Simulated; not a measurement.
# C2H7AlSn: ladder of methods at one geometry, by script

How do the methods compare on C2H7AlSn, in result and in cost? A script is to give a ladder of methods at one geometry; the system is C2H7AlSn.

Program: an electronic-structure code, driven from Python. The levels of theory stand in the script. These are calculated values, not measurements.

### Step 1. The system

Bond lengths: C1–Al2 1.923 Å, Al2–C3 1.924 Å, Al2–Sn4 2.749 Å, C3–Sn4 2.175 Å, C1–H5 1.131 Å, C1–H6 1.135 Å, C1–H7 1.116 Å, C3–H8 1.062 Å, C3–H9 1.176 Å, Sn4–H10 1.684 Å, Sn4–H11 1.783 Å. Angles (14 of 21 angles, heavy atoms first): C1–Al2–C3 153.9°, C1–Al2–Sn4 154.2°, C3–Al2–Sn4 51.9°, Al2–C3–Sn4 84.0°, Al2–Sn4–C3 44.1°, Al2–C1–H5 112.7°, Al2–C1–H6 113.3°, Al2–C1–H7 111.8°, Al2–C3–H8 117.9°, Al2–C3–H9 114.5°, Sn4–C3–H8 114.5°, Sn4–C3–H9 111.4°, Al2–Sn4–H10 103.7°, Al2–Sn4–H11 100.4°.

The script holds or builds the structure itself.

### Step 2. The script

File c2h7alsn_methods.py:

```python
"""One geometry of C2H7AlSn, method by method."""

import dft as az
from ase import Atoms

BASIS = "def2-SVP"

atoms = Atoms(["C", "Al", "C", "Sn", "H", "H", "H", "H", "H", "H", "H"], positions=[
    (-1.5887, 1.6506, -0.1921),
    (-0.2957, 0.2537, 0.0827),
    (0.6555, -1.0344, 1.1487),
    (1.7068, -1.4554, -0.7079),
    (-1.1277, 2.5964, -0.6071),
    (-2.1375, 1.9467, 0.7566),
    (-2.366, 1.3549, -0.9362),
    (0.1078, -1.8549, 1.5412),
    (1.3756, -0.5652, 1.9517),
    (2.9367, -0.4218, -1.2122),
    (0.7987, -2.5276, -1.8049),
])
molecule = az.Crystal.molecule_from_ase(atoms)

job = molecule.calculation().basis(gaussian=BASIS)

methods = ["mp2", "ccsd", "ccsd_t"]
reports = [job.correlation(m).run(threads=1, backend="cpu").report for m in methods]
print(f"Hartree-Fock reference {reports[0]['reference_energy_ev'] / 27.211386246:.6f} Ha")
best = reports[-1]["free_energy_ev"] - reports[-1]["reference_energy_ev"]
for method, each in zip(methods, reports):
    gained = each["free_energy_ev"] - each["reference_energy_ev"]
    print(f"{method:8s} total {each['free_energy_ev'] / 27.211386246:.6f} Ha  correlation {gained:9.4f} eV  ({100 * gained / best:.1f} % of the last)")
```

### Step 3. The calls as engine input

The package turns the script's settings into the engine's input (first run):

```yaml
crystal:
  periodic: [false, false, false]
  atoms:
    - { symbol: C, position_ang: [-1.5887, 1.6506, -0.1921] }
    - { symbol: Al, position_ang: [-0.2957, 0.2537, 0.0827] }
    - { symbol: C, position_ang: [0.6555, -1.0344, 1.1487] }
    - { symbol: Sn, position_ang: [1.7068, -1.4554, -0.7079] }
    - { symbol: H, position_ang: [-1.1277, 2.5964, -0.6071] }
    - { symbol: H, position_ang: [-2.1375, 1.9467, 0.7566] }
    - { symbol: H, position_ang: [-2.366, 1.3549, -0.9362] }
    - { symbol: H, position_ang: [0.1078, -1.8549, 1.5412] }
    - { symbol: H, position_ang: [1.3756, -0.5652, 1.9517] }
    - { symbol: H, position_ang: [2.9367, -0.4218, -1.2122] }
    - { symbol: H, position_ang: [0.7987, -2.5276, -1.8049] }
basis:
  gaussian:
    orbitals: def2-SVP
correlation:
  method: mp2
```

### Step 4. Launch

Run with:

```console
$ python c2h7alsn_methods.py
```

The program printed:

```text
Hartree-Fock reference -534.823808 Ha
mp2      total -535.295990 Ha  correlation  -12.8487 eV  (86.6 % of the last)
ccsd     total -535.349810 Ha  correlation  -14.3133 eV  (96.4 % of the last)
ccsd_t   total -535.369316 Ha  correlation  -14.8440 eV  (100.0 % of the last)
```

Wall time 44 s (1 thread of Arm Neoverse V1, shared host); peak memory 0.58 GiB.

### Step 5. What changed from run to run

The engine's inputs for the other runs:

Run 2, against run 1:

```diff
@@ -19 +19 @@
-  method: mp2
+  method: ccsd
```

Run 3, against run 1:

```diff
@@ -19 +19 @@
-  method: mp2
+  method: ccsd_t
```

### Step 6. The engine's runs

The 3 runs, in the order started:

| run | method | energy (eV) | iterations in all | CPU time (s) |
| --- | --- | --- | --- | --- |
| 1 | mp2 | -14566.1459 | 18 | 3.8 |
| 2 | ccsd | -14567.6105 | 25 | 15 |
| 3 | ccsd_t | -14568.1412 | 25 | 25 |

Correlation energies (total less mean field):

| method | correlation (eV) | share of the last | miss against the last (eV) | CPU time (s) |
| --- | --- | --- | --- | --- |
| mp2 | -12.849 | 86.6 % | +1.995 | 3.8 |
| ccsd | -14.313 | 96.4 % | +0.531 | 15 |
| ccsd_t | -14.844 | 100.0 % | +0.000 | 25 |

### Step 7. Outcome

| quantity | value |
| --- | --- |
| runs compared | 3 |
| correlation energy, last run | -14.844 eV |

**Reading.** mp2 catches 87 % of the correlation energy of ccsd_t. The dearest, run 3 (ccsd_t), took some 6.5 times as long as run 1 (mp2). Caveats:
- The geometry is a force-field or estimated start, not a minimum of this method, and the basis set is short of its limit. A lower total doesn't mark the better method: functionals have no common bound, and MP2 and coupled cluster aren't variational.
- def2 sets replace the cores of elements past krypton by effective core potentials.
- Inner cores stay frozen; a filled d shell under the valence of the heavier atoms is correlated with it.
